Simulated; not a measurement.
# LuAlP2: how the settings move a single-point run

Question: which choices in the input matter for LuAlP2? The cell is built on a prototype (ordering on rocksalt) and needn't be the phase found in nature.

Method: reference: DFT, HSE06, plane waves, PAW.

3 further runs of the same task are left out: 1 for a known fault of the program, 2 that didn't finish.

## (1) The starting structure

It takes space group P4/mmm (No. 123, tetragonal). Conventional cell: a = 3.755 Å, b = 3.755 Å, c = 5.432 Å, α = 90.00°, β = 90.00°, γ = 90.00°. Around Al (site symmetry 4/mmm) lie 6 P at 2.66 to 2.72 Å. P (site symmetry 4/mmm) has 4 Lu at 2.66 Å and 2 Al at 2.72 Å as nearest neighbours. Around Lu (site symmetry 4/mmm) lie 6 P at 2.66 to 2.72 Å. P (site symmetry 4/mmm) is surrounded by 4 Al at 2.66 Å and 2 Lu at 2.72 Å.

Structure file:

```cif
data_structure
_symmetry_space_group_name_H-M 'P4/mmm'
_symmetry_Int_Tables_number 123
_cell_length_a 3.7551
_cell_length_b 3.7551
_cell_length_c 5.4323
_cell_angle_alpha 90.000
_cell_angle_beta 90.000
_cell_angle_gamma 90.000
_cell_volume 76.60
loop_
_atom_site_label
_atom_site_type_symbol
_atom_site_symmetry_multiplicity
_atom_site_Wyckoff_symbol
_atom_site_fract_x
_atom_site_fract_y
_atom_site_fract_z
_atom_site_occupancy
Al1 Al 1 a 0.00000 0.00000 0.00000 1
P1 P 1 b 0.00000 0.00000 0.50000 1
Lu1 Lu 1 d 0.50000 0.50000 0.50000 1
P2 P 1 c 0.50000 0.50000 0.00000 1
```

## (2) The reference run

input.yaml

```yaml
crystal:
  lattice:
    - [3.7551134063, 0.0, 0.0]
    - [0.0, 3.7551134063, 0.0]
    - [0.0, 0.0, 5.4322892763]
  atoms:
    - { symbol: Al, position: [0.0, 0.0, 0.0] }
    - { symbol: P, position: [0.0, 0.0, 0.5] }
    - { symbol: Lu, position: [0.5, 0.5, 0.5] }
    - { symbol: P, position: [0.5, 0.5, 0.0] }
kpoints:
  mp_grid: { grid: [4, 4, 2] }
hamiltonian:
  xc: hse06
scf:
  occupations: { method: fermi_dirac, width: 0.02 }
  n_extra_bands: 5
output:
  forces: true
  stress: true
  eigenvalues: true
  write_density: true
  write_potential: true
  elf: true
  volumetric_format: npy
```

The run is started by

```console
$ dft run input.yaml --threads 4 --pin off --max-ram 3686MiB --backend cpu --events-out ev --progress --plain --runs-dir out
```

## (3) Changing settings: mp_grid.grid [6, 6, 4], xc pbesol, accuracy low

input.yaml: that of step 2 with these lines changed.

```diff
@@ -11,5 +11,5 @@
 kpoints:
-  mp_grid: { grid: [4, 4, 2] }
+  mp_grid: { grid: [6, 6, 4] }
 hamiltonian:
-  xc: hse06
+  xc: pbesol
 scf:
@@ -21,5 +21,2 @@
   eigenvalues: true
-  write_density: true
-  write_potential: true
-  elf: true
-  volumetric_format: npy
+accuracy: low
```

## (4) Changing settings: exchange pbe, correlation pbe, coeff 0.35, omega 0.2078

input.yaml: that of step 2 with these lines changed.

```diff
@@ -13,3 +13,6 @@
 hamiltonian:
-  xc: hse06
+  xc:
+    exchange: pbe
+    correlation: pbe
+    exx: { coeff: 0.35, omega: 0.2078 }
 scf:
@@ -21,5 +24 @@
   eigenvalues: true
-  write_density: true
-  write_potential: true
-  elf: true
-  volumetric_format: npy
```

## (5) The same system, input altered

input.yaml: that of step 2 with these lines changed.

```diff
@@ -17,2 +17,4 @@
   n_extra_bands: 5
+  mixing: { beta: 1.0 }
+  max_iter: 83
 output:
@@ -21,5 +23 @@
   eigenvalues: true
-  write_density: true
-  write_potential: true
-  elf: true
-  volumetric_format: npy
```

(Steps that only read results are left out.)

Before running it: what results should come out? Wanted: for each run, ending; energy change; pressure; gap; force.

**Answer**, as computed:

```tsv
run	ending	energy change	pressure (GPa)	gap (eV)	force (eV/Å)	cycles	time
reference	converged	0	0.9	0.00	0.00	23	9.4 s
1: mp_grid.grid [6, 6, 4], xc pbesol, accuracy low	converged	not comparable	-2.4	0.00	0.00	7	1 s
2: exchange pbe, correlation pbe, coeff 0.35, omega 0.2078	converged	not comparable	0.6	0.00	0.00	23	9.9 s
3: mixing.beta 1.0	converged	0.0 meV/atom	0.9	0.00	0.00	24	9.8 s
```

Times don't compare one to one where runs were asked for different outputs or read a saved state (see the inputs); cycles may leave out searches for a lower state.

Residual by cycle in the longest SCF loop of each run; runs are numbered as in the table. The quantity is the density residual dr2, in eV.

```tsv
cycle	reference	run 1	run 2	run 3
1	0.0185	0.0169	0.0182	0.0185
2	0.00338	0.00383	0.00396	0.052
3	3.2e-4	1.3e-4	3.6e-4	0.00342
4	5.5e-5	1.1e-4	7.3e-5	4.5e-5
5	1.3e-5	3.0e-6	1.8e-5	5.9e-5
6	7.4e-7	2.6e-7	9.6e-7	1.9e-6
7	6.1e-8	1.0e-8	1.7e-7	6.8e-8
8	3.8e-9	-	2.4e-8	4.0e-9
9	5.9e-10	-	3.7e-9	2.4e-10
10	-	-	1.9e-10	-
```

«mixing.beta 1.0» leaves the energy as it was. Of the variants the dearest is «exchange pbe, correlation pbe, coeff 0.35, omega 0.2078» (9.9 s), the cheapest «mp_grid.grid [6, 6, 4], xc pbesol, accuracy low» (1 s), on a shared host.

Cost: 4 timed runs behind this (inputs of 4 atoms) took 1 to 9.9 s of wall time each, on 4 threads (processor not recorded). For example: HSE06 single point, 9.4 s. The program was a development build.
